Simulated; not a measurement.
# SnTe: levels at named points, part 4 of 4

Aim: the gap, band edges and levels at named points of SnTe.

unnamed code; DFT PBE+D3(BJ), scalar-relativistic, plane waves, PAW. Earlier steps stand in the parts before. Steps at another level of theory say so in their titles or inputs.

**6. Levels with HSE06**

Input file input.yaml:

```yaml
crystal:
  lattice:
    - [12.0812678119, 0.0, 0.0]
    - [0.0, 4.4312806409, 0.0]
    - [0.0, 0.0, 4.5841976092]
  atoms:
    - { symbol: Sn, position: [0.6160152312, 0.75, 0.4294161551] }
    - { symbol: Sn, position: [0.8839847688, 0.25, 0.9294161551] }
    - { symbol: Sn, position: [0.3839847688, 0.25, 0.5705838449] }
    - { symbol: Sn, position: [0.1160152312, 0.75, 0.0705838449] }
    - { symbol: Te, position: [0.1395941181, 0.25, 0.5157080692] }
    - { symbol: Te, position: [0.6395941181, 0.25, 0.9842919308] }
    - { symbol: Te, position: [0.3604058819, 0.75, 0.0157080692] }
    - { symbol: Te, position: [0.8604058819, 0.75, 0.4842919308] }
basis:
  ecutwfc: 420
kpoints:
  mp_grid: { grid: [2, 4, 4] }
  band_path:
    path:
      - [0.0, 0.0, 0.0]
      - [0.5, 0.0, 0.0]
      - [0.5, 0.5, 0.0]
      - [0.0, 0.5, 0.0]
      - [0.0, 0.0, 0.5]
      - [0.5, 0.0, 0.5]
      - [0.5, 0.5, 0.5]
      - [0.0, 0.5, 0.5]
      - [0.0, 0.0, 0.375]
      - [0.0, 0.0, 0.125]
    npoints: 1
hamiltonian:
  xc: hse06
scf:
  occupations: { method: gaussian, width: 0.1 }
  n_extra_bands: 7
output:
  eigenvalues: true
  write_density: true
  write_potential: true
  elf: true
  volumetric_format: npy
```

The run is started by

```sh
> dft run input.yaml --threads 4 --pin off --max-ram 10240MiB --backend cpu --events-out ev --progress --plain --runs-dir out
```

Output:

```text
Warning: RAYON_NUM_THREADS=4 ignored (pool sized by the plan → 4); use --threads N
scf.n_extra_bands = 7 over 60 filled bands (N_el = 120.0): the run solves 67 bands
Engine: dft, x86_64-unknown-linux-gnu
Pseudopotentials: kind: paw
Pseudopotential: Sn, paw, valence charge 14, recommended cutoff 420 eV (normal), Sn.paw
Pseudopotential: Te, paw, valence charge 16, recommended cutoff 420 eV (normal), Te.paw
Functional definition: HSE06
  parameter a = 0.25
  parameter omega = 0.11/bohr
  exchange = pbe_x - a*pbe_x_sr(omega) + a*exact_x_sr(omega)
  correlation = pbe_c
Crystal: 8 atoms, lattice volume = 245.417 Å³
Basis set: ecut = 420 eV, 4825 PW (Γ)
Bands: 67, of which v1, the nominal top of the filled ones, is band 60 counted from 1 (59 counted from 0)
Symmetry: 8 space group operations
Space group: Pnma (ITA 62), of the structure as read, at distance tolerance 6.3e-5 Å
k-points: 18 of 32
Non-local potential: Sn, projectors of the file, l = 0: 2, l = 1: 2, l = 2: 2, l = 3: 2
Non-local potential: Te, projectors of the file, l = 0: 2, l = 1: 2, l = 2: 2, l = 3: 2
PAW form: soft (Blöchl's): semilocal exchange-correlation on the pseudo side does not see the compensation charge
PAW frozen core: Sn, regenerated for the run's functional, and the local potential with it (the file was generated under x = pbe(κ = 0.804, μ = 0.2195149727645171), c = pbe(β = 0.06672455060314922))
PAW frozen core: Te, regenerated for the run's functional, and the local potential with it (the file was generated under x = pbe(κ = 0.804, μ = 0.2195149727645171), c = pbe(β = 0.06672455060314922))
PAW one-centre angular grid: Sn, 590 points (default); XC on 64 Gauss nodes
PAW one-centre angular grid: Te, 590 points (default); XC on 64 Gauss nodes
Initial density: superposition of atomic densities (neutral atoms: chi_scale 0, normalization atom), corrected by the library's trained network
Initial wavefunctions: pseudopotential atomic-orbital guess
Functional: x = pbe(κ = 0.804, μ = 0.2195149727645171), c = pbe(β = 0.06672455060314922), warm-up for x = pbe(κ = 0.804, μ = 0.2195149727645171) + 0.25 (exact − pbe) at short range (hse, ω = 0.20786987370883472 Å⁻¹), c = pbe(β = 0.06672455060314922); HSE06 as pw.x's `hse` composes it (authors' and Libxc's form: `xc: wpbeh`)
SCF iter   1: F=—  HF=-52018.635434 eV  |F-HF|=—  |Δ(HF+E_count)|=         —  Δρ=1.30e-3  dr2=3.92e-3  ethr=1.77e-3  ⟨swp⟩=7.1  Hψ=4677  notcnv=0
preconditioner: auto → none  [insulator: Δε(μ)=0.415 eV  Ē_g=15.374 eV  σ=0.100 eV  W_gap=1.00  n_scr=56 (ndim 8)  ℏωp=21.2 eV  f_vac=0.001  D(μ)=0.02/eV (n_scr^D=0)]
SCF iter   2: F=—  HF=-52018.639589 eV  |F-HF|=—  |Δ(HF+E_count)|=   4.15e-3  Δρ=6.27e-4  dr2=6.48e-4  ethr=3.27e-6  ⟨swp⟩=4.4  Hψ=3845  notcnv=0
SCF iter   3: F=—  HF=-52018.640086 eV  |F-HF|=—  |Δ(HF+E_count)|=   4.97e-4  Δρ=2.01e-4  dr2=1.22e-4  ethr=5.40e-7  ⟨swp⟩=3.8  Hψ=3007  notcnv=0
SCF iter   4: F=—  HF=-52018.640114 eV  |F-HF|=—  |Δ(HF+E_count)|=   2.76e-5  Δρ=5.50e-5  dr2=1.71e-5  ethr=1.02e-7  ⟨swp⟩=3.9  Hψ=3039  notcnv=0
SCF iter   5: F=-52018.640115 eV  HF=-52018.640115 eV  |F-HF|=6.83e-8  |Δ(HF+E_count)|=   7.56e-7  Δρ=2.59e-5  dr2=1.86e-6  ethr=1.42e-8  ⟨swp⟩=4.2  Hψ=2842  notcnv=0
SCF 1 stopped early in 5 iterations: F = -52018.640115 eV  dr2 = 1.86e-6
Initial density: handed on by an earlier stage of this run
Initial wavefunctions: those handed on with the density
Functional: x = pbe(κ = 0.804, μ = 0.2195149727645171) + 0.25 (exact − pbe) at short range (hse, ω = 0.20786987370883472 Å⁻¹), c = pbe(β = 0.06672455060314922); HSE06 as pw.x's `hse` composes it (authors' and Libxc's form: `xc: wpbeh`)
Exchange kernel: α = 0.2500, screened, ω = 0.2079 Å⁻¹, Wigner–Seitz truncation, v(0) = 1043.8474 eV·Å³, q-mesh 2×4×4, nearest image of the exchange supercell L = 17.73 Å, pair-density grid 54×20×24, without the augmentation charges, whose exchange is taken in its separable form by FFT convolution over the k-point mesh (sized by the pseudopotential files, 81×30×32 at the most), smooth part of the exact exchange by density-matrix convolution
Frozen-core exchange: fock
SCF iter   1: F=—  HF=-52052.785666 eV  |F-HF|=—  |Δ(HF+E_count)|=         —  Δρ=4.63e-3  dr2=5.04e-2  ethr=1.55e-8  ⟨swp⟩=11.9  Hψ=7742  notcnv=0
preconditioner: auto → none  [insulator: Δε(μ)=0.644 eV  Ē_g=8.128 eV  σ=0.100 eV  W_gap=1.00  n_scr=56 (ndim 8)  ℏωp=15.0 eV  f_vac=0.000  D(μ)=0.00/eV (n_scr^D=0)]
SCF iter   2: F=—  HF=-52052.769680 eV  |F-HF|=—  |Δ(HF+E_count)|=   1.60e-2  Δρ=1.77e-3  dr2=7.73e-3  ethr=1.55e-8  ⟨swp⟩=8.2  Hψ=6115  notcnv=0
SCF iter   3: F=—  HF=-52052.793937 eV  |F-HF|=—  |Δ(HF+E_count)|=   2.43e-2  Δρ=1.20e-3  dr2=3.46e-3  ethr=1.55e-8  ⟨swp⟩=6.3  Hψ=5329  notcnv=0
SCF iter   4: F=—  HF=-52052.792956 eV  |F-HF|=—  |Δ(HF+E_count)|=   9.81e-4  Δρ=2.56e-4  dr2=2.32e-4  ethr=1.55e-8  ⟨swp⟩=6.0  Hψ=4746  notcnv=0
SCF iter   5: F=—  HF=-52052.793765 eV  |F-HF|=—  |Δ(HF+E_count)|=   8.09e-4  Δρ=1.51e-4  dr2=1.09e-4  ethr=1.55e-8  ⟨swp⟩=5.3  Hψ=4095  notcnv=0
SCF iter   6: F=-52052.793731 eV  HF=-52052.793736 eV  |F-HF|=4.95e-6  |Δ(HF+E_count)|=   2.96e-5  Δρ=3.28e-5  dr2=1.66e-5  ethr=1.55e-8  ⟨swp⟩=4.9  Hψ=3411  notcnv=0
SCF 2 stopped early in 6 iterations: F = -52052.793731 eV  dr2 = 1.66e-5
hybrid outer 1: dexx = +2.899e-2 eV, tail = 4.52e-4 eV
Exchange kernel: α = 0.2500, screened, ω = 0.2079 Å⁻¹, Wigner–Seitz truncation, v(0) = 1043.8474 eV·Å³, q-mesh 2×4×4, nearest image of the exchange supercell L = 17.73 Å, pair-density grid 54×20×24, without the augmentation charges, whose exchange is taken in its separable form by FFT convolution over the k-point mesh (sized by the pseudopotential files, 81×30×32 at the most), smooth part of the exact exchange by density-matrix convolution
Frozen-core exchange: fock
SCF iter   1: F=—  HF=-52052.792690 eV  |F-HF|=—  |Δ(HF+E_count)|=         —  Δρ=3.29e-5  dr2=3.42e-6  ethr=1.88e-6  ⟨swp⟩=4.4  Hψ=2527  notcnv=0
preconditioner: auto → none  [insulator: Δε(μ)=0.627 eV  Ē_g=8.120 eV  σ=0.100 eV  W_gap=1.00  n_scr=56 (ndim 8)  ℏωp=15.0 eV  f_vac=0.000  D(μ)=0.00/eV (n_scr^D=0)]
SCF iter   2: F=—  HF=-52052.792708 eV  |F-HF|=—  |Δ(HF+E_count)|=   1.73e-5  Δρ=2.71e-5  dr2=3.18e-6  ethr=2.40e-9  ⟨swp⟩=5.3  Hψ=4606  notcnv=0
iter 3 solved again at ethr=1.40e-10 eV; its pass at ethr=2.40e-9 eV (dr2=1.68e-7 eV) is discarded
SCF iter   3: F=—  HF=-52052.792707 eV  |F-HF|=—  |Δ(HF+E_count)|=   8.82e-7  Δρ=1.04e-5  dr2=4.18e-7  ethr=1.40e-10  ⟨swp⟩=3.7  Hψ=5207  notcnv=0
SCF iter   4: F=—  HF=-52052.792708 eV  |F-HF|=—  |Δ(HF+E_count)|=   1.21e-6  Δρ=5.92e-6  dr2=1.74e-7  ethr=1.40e-10  ⟨swp⟩=5.6  Hψ=3648  notcnv=0
SCF iter   5: F=-52052.792708 eV  HF=-52052.792708 eV  |F-HF|=0.00e0  |Δ(HF+E_count)|=   3.92e-8  Δρ=1.30e-6  dr2=2.35e-8  ethr=1.27e-10  ⟨swp⟩=4.0  Hψ=2652  notcnv=0
SCF 3 converged in 5 iterations: F = -52052.792708 eV  dr2 = 2.35e-8
hybrid outer 2: dexx = +5.102e-6 eV, tail = 1.79e-7 eV, Δε = 2.49e-3 eV (about 1.00e-4 eV left of the loop's levels)
NSCF: frozen V_eff on 10 k-points
hybrid SCF converged: 2 outer / 11 inner (+5 warm-up), last move |dexx| = 5.10e-6 eV, tail = 1.79e-7 eV
Stability not checked: this state was not tested for a lower state beside it, because the functional holds exact exchange (a hybrid, or Hartree-Fock), whose exchange loop this test does not read (fock_operator; see scf.lower_state_search)
Free energy (F): -52052.792707 eV
Frozen-core exchange: fock
Harris-Foulkes:  -52052.792707 eV  (|F-HF|=0.00e0)
Internal energy: -52052.792707 eV  (E = F + TS)
E sigma→0 (E₀):  -52052.792707 eV
Entropy (-TS):   -0.000000 eV (-0.000 meV/atom)
Fermi energy:    9.225118 eV
--- Per-component energies (eV) ---
  E_band       = -1625.396516
  E_kinetic    = 1461.041833
  E_local      = -8414.604344  (includes V_loc(G=0)·N_el)
  E_nonlocal   = -1381.145457
  E_hartree    = 5342.101110
  E_xc         = -1605.000438
  E_vxc        = -644.848247  (∫ρ·V_xc dr)
  E_exx        = -325.340486  (= α·E_x^exact, valence–valence)
  E_paw        = -35321.827431  (= ΣΔE_a)
  E_vpaw       = -2679.359249  (= ΣTr[D̂ρ^β])
  E_aug_tail   = -0.000806  (compensation charges beyond the density's cutoff)
  E_ewald      = -11808.329343
  E_core_change = 0.312655  (= ΣΔE_core)
  E_smearing   = -0.000000  (= −TS)
  E_closure    = -0.000000  (closes the sum)
  Σ components = -52052.792707   (vs F -52052.792707, Δ=0.00e0)
--- Band table (eV; the first three rows and the last of 18) ---
  k-point 0: bands = ["-29.8866", "-29.8864", "-29.8858", "-29.8856", "-29.8801", "-29.8796", "-29.8792", "-29.8787", "-29.8646", "-29.8637", "-29.8635", "-29.8626", "-29.8597", "-29.8584", "-29.8579", "-29.8565", "-29.8538", "-29.8532", "-29.8524", "-29.8517", "-14.5239", "-14.5185", "-14.5167", "-14.5155", "-14.5125", "-14.5123", "-14.5111", "-14.5097", "-14.5020", "-14.5011", "-14.4970", "-14.4924", "-14.4905", "-14.4866", "-14.4723", "-14.4676", "-14.4616", "-14.4574", "-14.4547", "-14.4498", "-4.5326", "-3.9726", "-3.3170", "-2.3940", "1.7313", "2.6217", "3.3302", "4.0878", "4.1721", "5.4444", "5.5168", "5.8698", "6.2059", "6.2664", "6.6492", "7.4300", "7.5726", "7.6781", "8.4115", "8.6679", "9.5330", "12.4414", "12.4488", "12.4944", "12.7262", "12.8387", "13.5599"]
  k-point 1: bands = ["-29.8865", "-29.8863", "-29.8859", "-29.8857", "-29.8798", "-29.8794", "-29.8792", "-29.8788", "-29.8642", "-29.8636", "-29.8631", "-29.8624", "-29.8595", "-29.8586", "-29.8577", "-29.8567", "-29.8537", "-29.8530", "-29.8526", "-29.8520", "-14.5223", "-14.5214", "-14.5201", "-14.5163", "-14.5144", "-14.5133", "-14.5104", "-14.5083", "-14.5009", "-14.4991", "-14.4979", "-14.4912", "-14.4882", "-14.4841", "-14.4726", "-14.4691", "-14.4612", "-14.4584", "-14.4540", "-14.4506", "-4.1739", "-3.6423", "-3.1449", "-2.4016", "0.6112", "1.9279", "1.9448", "3.1353", "4.0511", "6.0145", "6.0676", "6.6700", "6.8322", "7.0445", "7.3002", "7.9360", "7.9653", "8.1586", "8.6597", "8.7415", "9.7622", "11.0807", "11.0825", "11.4315", "12.1230", "12.2612", "12.3478"]
  k-point 2: bands = ["-29.8862", "-29.8862", "-29.8860", "-29.8860", "-29.8794", "-29.8794", "-29.8790", "-29.8790", "-29.8636", "-29.8636", "-29.8625", "-29.8625", "-29.8590", "-29.8590", "-29.8572", "-29.8572", "-29.8532", "-29.8532", "-29.8525", "-29.8525", "-14.5238", "-14.5238", "-14.5189", "-14.5189", "-14.5161", "-14.5161", "-14.5081", "-14.5081", "-14.4996", "-14.4996", "-14.4936", "-14.4936", "-14.4829", "-14.4829", "-14.4716", "-14.4716", "-14.4600", "-14.4600", "-14.4523", "-14.4523", "-3.3586", "-3.3586", "-2.8679", "-2.8679", "0.2660", "0.2660", "1.8266", "1.8266", "5.2262", "5.2262", "7.1481", "7.1481", "7.6996", "7.6996", "7.9901", "7.9901", "8.4522", "8.4522", "8.8666", "8.8666", "10.2071", "10.2071", "10.3784", "10.3784", "10.9695", "10.9695", "11.6438"]
  k-point 17: bands = ["-29.8864", "-29.8864", "-29.8864", "-29.8864", "-29.8782", "-29.8782", "-29.8782", "-29.8782", "-29.8633", "-29.8633", "-29.8633", "-29.8633", "-29.8583", "-29.8583", "-29.8583", "-29.8583", "-29.8525", "-29.8525", "-29.8525", "-29.8525", "-14.5299", "-14.5299", "-14.5299", "-14.5299", "-14.5035", "-14.5035", "-14.5035", "-14.5035", "-14.4982", "-14.4982", "-14.4982", "-14.4982", "-14.4719", "-14.4719", "-14.4719", "-14.4719", "-14.4591", "-14.4591", "-14.4591", "-14.4591", "-2.6149", "-2.6149", "-2.6149", "-2.6149", "1.7826", "1.7826", "1.7826", "1.7826", "4.0581", "4.0581", "4.0581", "4.0581", "4.9481", "4.9481", "4.9481", "4.9481", "7.5230", "7.5230", "7.5230", "7.5230", "11.5833", "11.5833", "11.5833", "11.5833", "14.8586", "14.8586", "14.8586"]
```

Run time: 4.7 min. Hardware: 4 threads of Intel Xeon at 2.70GHz, shared host; peak memory 6.3 GiB.

Levels at named points, in eV from the top of the last band filled by count:

```
  point  band 58  band 59  band 60  band 61  band 62  band 63
      Γ    -1.77    -1.03    -0.78     0.09     3.00     3.01
      X    -2.17    -0.79    -0.79     2.37     2.37     2.56
      S    -1.21    -1.21    -1.21     1.31     1.31     1.31
      Y    -1.26    -0.93    -0.93     0.81     0.81     1.03
      Z    -0.99    -0.58    -0.58     0.76     0.76     0.94
      U    -0.83    -0.54    -0.54     0.85     0.85     0.95
      R    -1.92    -1.92    -1.92     2.14     2.14     2.14
      T    -2.72    -2.02    -2.02     2.58     2.58     3.10
   top*    -1.01    -0.68     0.00     0.80     0.81     0.92
bottom*    -1.46    -1.16    -0.74     0.07     2.59     2.76
```

* Points where the relaxation's level has its edges, typed into the path; another level's edges can lie beside them.

**7. The ladder**

```
                          level  k mesh  gap (eV)  least direct gap (eV)              top at           bottom at  CPU time (s)
PBE+D3(BJ) on the hybrid's mesh   2×4×4      0.00                   0.43  (0.00, 0.00, 0.38)  (0.00, 0.00, 0.12)            24
                          HSE06   2×4×4      0.07                   0.80  (0.00, 0.00, 0.38)  (0.00, 0.00, 0.12)           990
```

Gaps are by band count over the mesh and the named points; a gap of 0 means that the bands overlap or touch.

**8. Outcome**

The summary covers parts 1 to 4. Changes of volume or cell count from the first structure of part 1.

| quantity | value |
| --- | --- |
| relaxed cell | a = 12.081 Å, b = 4.431 Å, c = 4.584 Å, α = 90.00°, β = 90.00°, γ = 90.00° |
| space group (0.01 Å) | Pnma (No. 62) |
| volume | 30.68 Å³/atom |
| gap, HSE06 | 0.07 eV, indirect |

What this shows: Relaxation lowered the volume by 5.3 %. The shape changed too: the edges of the input's cell moved by -1.0, +2.6, -6.8 %. At HSE06 the gap is 0.07 eV, from (0.00, 0.00, 0.38) to (0.00, 0.00, 0.12). These runs have no spin-orbit coupling; with Te it would split and shift bands.
